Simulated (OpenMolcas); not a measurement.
# CH4Zn (ZnMeH): an attempt with OpenMolcas

Wanted: molecular dynamics of CH4Zn (ZnMeH).

The calculation is run with OpenMolcas 26.06.

## (1) The system as given

CH4Zn has 6 atoms, charge 0, and is taken as a singlet. SMILES: `[H][Zn][CH3]`. Geometry: a GFN2-xTB relaxation, a rough one for these elements and not checked as a minimum. The run starts from this shape.

Bond lengths: Zn1–C2 2.007 Å, C2–H3 1.087 Å, C2–H4 1.087 Å, C2–H5 1.087 Å, Zn1–H6 1.541 Å. Angles: Zn1–C2–H3 112.9°, Zn1–C2–H4 112.3°, Zn1–C2–H5 112.4°, C2–Zn1–H6 178.9°, H3–C2–H4 106.2°, H3–C2–H5 106.2°, H4–C2–H5 106.2°.

## (2) The input as written

Input file test.inp:

```
* CH4Zn Kohn-Sham DFT

&GATEWAY
  COORD
  6
  angstrom
  Zn      -0.013990       0.012770      -1.289600
  C        0.002130       0.000530       0.717490
  H       -0.435830       0.896670       1.149410
  H        1.008440      -0.071050       1.121990
  H       -0.552070      -0.838390       1.131540
  H       -0.008670      -0.000540      -2.830840
  BASIS
  ANO-L-MB
  GROUP
  xy
>>> EXPORT MOLCAS_MAXITER=30
>>> Do While

&SEWARD

&SCF
  KSDFT
  SVWN
  PRORBITALS
  1 1

&ALASKA

&DYNAMIX
  VELVER
  DT
  20
  VELO
  0
  THER
  2
>>> EndDo
```

Command:

```sh
$ export MOLCAS_MEM=1860
$ pymolcas test.inp > test.log
```

What it wrote:

```text
--- Start Module: gateway ---

                                              &GATEWAY

                       available to each process: 1.9 GB of memory, 1 thread

 Symmetry operators do not match the geometry
--- Stop Module: gateway /rc=_RC_INPUT_ERROR_ ---

.####################.
.# User input error #.
.####################.

    Timing: Wall=0.05 User=0.02 System=0.02
```

Run time: 0.45 s. Hardware: 1 thread of Arm Neoverse N1, shared host; peak memory 0.24 GiB.

## (3) Reading the log

The input was rejected.

Cause: wrong point group.
